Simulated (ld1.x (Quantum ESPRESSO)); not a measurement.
# W: generating and testing a PAW potential

Do these settings give a usable potential? It is generated, then checked for transferability, scattering, ghosts and hardness.

Program: ld1.x (Quantum ESPRESSO) 7.5. Reference atom: LDA (PW92), scalar-relativistic, spherical and spin-unpolarised. All values are calculated.

### 1 The atom and the settings

Typed settings, in words:

```json
{"element": "tungsten (W, Z = 74)", "type": "PAW", "frozen core": "[Kr] 4d10", "valence charge": "28", "reference configuration": "4f14 5s2 5p6 5d4 6s2 6p0", "partial waves": "5s (bound): rcut 1.45, rcutus 1.95 bohr; 6s (bound): rcut 1.45, rcutus 1.95 bohr; 5p (bound): rcut 2.30, rcutus 2.60 bohr; 6p (bound, empty): rcut 2.30, rcutus 2.60 bohr; 5d (bound): rcut 1.95, rcutus 2.40 bohr; 5d channel at 0.05 Ry: rcut 1.95, rcutus 2.40 bohr; 4f (bound): rcut 0.70, rcutus 0.80 bohr; 4f channel at -1.3 Ry: rcut 0.70, rcutus 0.80 bohr", "local potential": "all-electron potential smoothed inside 1.50 bohr (lloc = -2)", "core correction": "Bessel-smoothed model core inside 0.40 bohr", "augmentation charge": "BESSEL, radius 0.75 bohr"}
```

The nodes and maxima of the atom's own shells, from an earlier all-electron run, set the scale for the radii.

All-electron outer shells of the reference configuration (LDA (PW92), scalar-relativistic, ld1.x):

| shell | level (eV) | outermost node (bohr) | outermost maximum (bohr) |
| --- | --- | --- | --- |
| 4p | -422.96 | 0.24 | 0.44 |
| 4d | -238.25 | 0.22 | 0.45 |
| 5s | -79.30 | 0.53 | 0.96 |
| 5p | -43.39 | 0.57 | 1.09 |
| 4f | -33.46 | – | 0.43 |
| 6s | -5.90 | 1.28 | 2.64 |
| 5d | -4.68 | 0.63 | 1.50 |
| 6p | -1.46 | 1.54 | 3.75 |

### 2 Generation

W.in reads:

```
 &input
   title='W', zed=74., rel=1, dft='PW', iswitch=3,
   config='[Xe] 4f14 5d4 6s2 6p0',
   nld=4, rlderiv=2.85, eminld=-8.0, emaxld=5.0, deld=0.04
 /
 &inputp
   pseudotype=3, lpaw=.true., tm=.true., lloc=-2, rcloc=1.50,
   nlcc=.true., new_core_ps=.true., rcore=0.40,
   which_augfun='BESSEL', rmatch_augfun=0.75,
   file_pseudopw='W.UPF', file_wfcaegen='ae.wfc', file_wfcncgen='nc.wfc', file_beta='beta', file_chi='chi', file_wfcusgen='us.wfc'
 /
8
5S  1  0   2.00   0.00  1.45  1.95  0.0
6S  2  0   2.00   0.00  1.45  1.95  0.0
5P  2  1   6.00   0.00  2.30  2.60  0.0
6P  3  1   0.00   0.00  2.30  2.60  0.0
5D  3  2   4.00   0.00  1.95  2.40  0.0
5D  3  2   0.00   0.05  1.95  2.40  0.0
4F  4  3  14.00   0.00  0.70  0.80  0.0
4F  4  3   0.00  -1.30  0.70  0.80  0.0
 &test
   configts(1)='4f14 5s2 5p6 5d4 6s2 6p0'
 /
```

Command:

```sh
$ ld1.x < W.in > W.out
```

Output in W.out (without the banner and most projector matrices):

```text
     Program LD1 v.7.5
     --------------------------- All-electron run ----------------------------

     W
     scalar relativistic calculation

     atomic number is 74.00
     dft =PW   lsd =0 sic =0 latt =0  beta=0.20 tr2=1.0E-14
     Exchange-correlation= PW
                           (   1   4   0   0   0   0   0)
     mesh =1273 r(mesh) =  99.08072 a.u. xmin = -7.00 dx = 0.01250
     1 Ry =  13.60569312 eV, c = 137.03599908

     n l     nl                  e(Ry)          e(Ha)          e(eV)
     1 0     1S 1( 2.00)     -5103.7240     -2551.8620    -69439.7028
     2 0     2S 1( 2.00)      -880.9785      -440.4892    -11986.3226
     2 1     2P 1( 6.00)      -770.7235      -385.3618    -10486.2276
     3 0     3S 1( 2.00)      -202.8579      -101.4290     -2760.0225
     3 1     3P 1( 6.00)      -170.2140       -85.1070     -2315.8792
     4 0     4S 1( 2.00)       -41.7991       -20.8996      -568.7063
     4 1     4P 1( 6.00)       -31.0871       -15.5435      -422.9614
     3 2     3D 1(10.00)      -132.6099       -66.3050     -1804.2500
     5 0     5S 1( 2.00)        -5.8283        -2.9142       -79.2981
     5 1     5P 1( 6.00)        -3.1888        -1.5944       -43.3859
     4 2     4D 1(10.00)       -17.5113        -8.7557      -238.2538
     4 3     4F 1(14.00)        -2.4594        -1.2297       -33.4614
     5 2     5D 1( 4.00)        -0.3439        -0.1720        -4.6793
     6 0     6S 1( 2.00)        -0.4339        -0.2169        -5.9032
     6 1     6P 1( 0.00)        -0.1075        -0.0538        -1.4629

     final scf error:  9.5E-15 reached in  31 iterations

     Etot =  -32266.189607 Ry,  -16133.094803 Ha, -439003.874037 eV

     Ekin =   35550.584431 Ry,   17775.292216 Ha,  483690.342117 eV
     Encl =  -79801.972058 Ry,  -39900.986029 Ha,-1085761.142435 eV
     Eh   =   12611.759538 Ry,    6305.879769 Ha,  171591.730010 eV
     Exc  =    -626.561517 Ry,    -313.280759 Ha,   -8524.803730 eV

     normalization and overlap integrals

     s(1S/1S) =  1.000000  <r> =   0.0184  <r2> =    0.0005  r(max) =   0.0115
     s(2S/2S) =  1.000000  <r> =   0.0776  <r2> =    0.0071  r(max) =   0.0661
     s(2P/2P) =  1.000000  <r> =   0.0695  <r2> =    0.0059  r(max) =   0.0541
     s(3S/3S) =  1.000000  <r> =   0.2012  <r2> =    0.0463  r(max) =   0.1865
     s(3P/3P) =  1.000000  <r> =   0.2014  <r2> =    0.0470  r(max) =   0.1842
     s(4S/4S) =  1.000000  <r> =   0.4498  <r2> =    0.2284  r(max) =   0.4204
     s(4P/4P) =  1.000000  <r> =   0.4783  <r2> =    0.2603  r(max) =   0.4419
     s(3D/3D) =  1.000000  <r> =   0.1824  <r2> =    0.0390  r(max) =   0.1490
     s(5S/5S) =  1.000000  <r> =   1.0662  <r2> =    1.2782  r(max) =   0.9593
     s(5P/5P) =  1.000000  <r> =   1.2492  <r2> =    1.7719  r(max) =   1.0870
     s(4D/4D) =  1.000000  <r> =   0.5116  <r2> =    0.3034  r(max) =   0.4531
     s(4F/4F) =  1.000000  <r> =   0.6078  <r2> =    0.4644  r(max) =   0.4257
     s(5D/5D) =  1.000000  <r> =   2.0692  <r2> =    5.2456  r(max) =   1.5045
     s(6S/6S) =  1.000000  <r> =   3.1581  <r2> =   11.3922  r(max) =   2.6404
     s(6P/6P) =  1.000000  <r> =   4.7126  <r2> =   26.0015  r(max) =   3.7469

     ------------------------ End of All-electron run ------------------------

     --------------------- Generating PAW atomic setup --------------------

      Generating local potential from pseudized AE potential:
      Matching radius rcloc =   1.5000
      Enforcing V''(0)=0 (lloc=-2)

      Local pseudo, rcloc= 1.486 Estimated cut-off energy=    14.45 Ry

      Computing core charge for nlcc:

       r > 0.40 : true rho core
      Core charge pseudized with two Bessel functions
      Integrated core pseudo-charge :  21.11
      Wfc-us  5S rcutus= 1.956  Estimated cut-off energy=    14.96 Ry
      Wfc-us  6S rcutus= 1.956  Estimated cut-off energy=    30.47 Ry
      Wfc-us  5P rcutus= 2.575  Estimated cut-off energy=    13.51 Ry
      Wfc-us  6P rcutus= 2.575  Estimated cut-off energy=    10.35 Ry
      Wfc-us  5D rcutus= 2.389  Estimated cut-off energy=    20.28 Ry
      Wfc-us  5D rcutus= 2.389  Estimated cut-off energy=    22.52 Ry
      Wfc-us  4F rcutus= 0.795  Estimated cut-off energy=   250.03 Ry
      Wfc-us  4F rcutus= 0.795  Estimated cut-off energy=   258.10 Ry

     Required augmentation: BESSEL   radius:    0.750000
     Suggested rho cutoff for augmentation: 270.15 Ry

     Estimated PAW energy =-1290.374045 Ryd

     The PAW screened D coefficients
     2.60148     3.57728     0.00000     0.00000     0.00000     0.00000
     0.00000     0.00000
     3.57728     2.11183     0.00000     0.00000     0.00000     0.00000
     0.00000     0.00000
     0.00000     0.00000    -2.09114    -0.34495     0.00000     0.00000
     0.00000     0.00000
     0.00000     0.00000    -0.34495     0.07436     0.00000     0.00000
     0.00000     0.00000
     0.00000     0.00000     0.00000     0.00000    -0.11562    -0.05672
     0.00000     0.00000
     0.00000     0.00000     0.00000     0.00000    -0.05672    -0.02306
     0.00000     0.00000
     0.00000     0.00000     0.00000     0.00000     0.00000     0.00000
   -19.86869   -10.87239
     0.00000     0.00000     0.00000     0.00000     0.00000     0.00000
   -10.87239    -5.98783

     The PAW descreened D coefficients (US)
     1.08613    -6.48574     0.00000     0.00000     0.00000     0.00000
     0.00000     0.00000
    -6.48574    -5.89187     0.00000     0.00000     0.00000     0.00000
     0.00000     0.00000
     0.00000     0.00000    24.06407     5.97120     0.00000     0.00000
     0.00000     0.00000
     0.00000     0.00000     5.97120     0.51040     0.00000     0.00000
     0.00000     0.00000
     0.00000     0.00000     0.00000     0.00000     6.42843     4.34816
     0.00000     0.00000
     0.00000     0.00000     0.00000     0.00000     4.34816     2.93401
     0.00000     0.00000
     0.00000     0.00000     0.00000     0.00000     0.00000     0.00000
   -10.00077    -5.24635
     0.00000     0.00000     0.00000     0.00000     0.00000     0.00000
    -5.24635    -2.70250

     ------------------- End of pseudopotential generation -------------------

     [... the all-electron block is printed once more ...]


     Computing logarithmic derivative in   2.86396
     Computing logarithmic derivative in   2.86396
     Computing the partial wave expansion
     R is outside the sphere for l=    0 j= 0.00
     R is outside the sphere for l=    0 j= 0.00
     R is outside the sphere for l=    1 j= 0.00
     R is outside the sphere for l=    1 j= 0.00
     R is outside the sphere for l=    2 j= 0.00
     R is outside the sphere for l=    2 j= 0.00
     R is outside the sphere for l=    3 j= 0.00
     R is outside the sphere for l=    3 j= 0.00

     ---------------------- Testing the pseudopotential ----------------------

     W
     scalar relativistic calculation

     atomic number is 74.00   valence charge is 28.00
     dft = SLA  PW   NOGX NOGC   lsd =0 sic =0 latt =0  beta=0.20 tr2=1.0E-14
     mesh =1273 r(mesh) =  99.08072 xmin = -7.00 dx = 0.01250

     n l     nl             e AE (Ry)        e PS (Ry)    De AE-PS (Ry)
     4 3     4F   1(14.00)       -2.45937       -2.45925       -0.00012
     1 0     5S   1( 2.00)       -5.82830       -5.82828       -0.00002
     2 1     5P   1( 6.00)       -3.18880       -3.18862       -0.00018
     3 2     5D   1( 4.00)       -0.34392       -0.34386       -0.00006
     2 0     6S   1( 2.00)       -0.43387       -0.43390        0.00003
     3 1     6P   1( 0.00)       -0.10752       -0.10751       -0.00002

     eps = 4.8E-15  iter = 16

     Etot =  -32266.189607 Ry,  -16133.094803 Ha, -439003.874037 eV
     Etotps = -1290.373965 Ry,    -645.186983 Ha,  -17556.432188 eV

     Ekin =    1284.369985 Ry,     642.184992 Ha,   17474.743869 eV
     Encl =   -2645.674902 Ry,   -1322.837451 Ha,  -35996.240823 eV
     Ehrt =     697.492806 Ry,     348.746403 Ha,    9489.873078 eV
     Ecxc =    -626.561854 Ry,    -313.280927 Ha,   -8524.808312 eV
     (Ecc =     -80.717935 Ry,     -40.358968 Ha,   -1098.223454 eV)

     ---------------------- End of pseudopotential test ----------------------
```

It took 2.9 s on 1 thread of Neoverse-V2, shared host. This counts the later configuration tests of the new file too.

Partial waves on a coarse radial grid (AE all-electron, PS pseudo):

```csv
r (bohr),6s AE,6s PS
0.130,0.1181,0.2790
0.260,-0.0835,0.5218
0.390,-0.1750,0.6988
0.520,0.0041,0.7913
0.650,0.1964,0.7944
0.780,0.2927,0.7166
0.910,0.2895,0.5771
1.040,0.2165,0.4005
1.170,0.1054,0.2123
1.300,-0.0200,0.0330
1.430,-0.1440,-0.1239
1.560,-0.2576,-0.2533
1.690,-0.3562,-0.3565
1.820,-0.4383,-0.4386
1.950,-0.5041,-0.5041
2.080,-0.5547,-0.5547
2.210,-0.5915,-0.5915
2.340,-0.6165,-0.6165
2.470,-0.6312,-0.6312
2.600,-0.6373,-0.6373
2.730,-0.6362,-0.6362
2.860,-0.6292,-0.6292
2.990,-0.6175,-0.6175
3.120,-0.6021,-0.6021
3.250,-0.5837,-0.5837
3.380,-0.5632,-0.5632
```

[end of part 1 of 2]
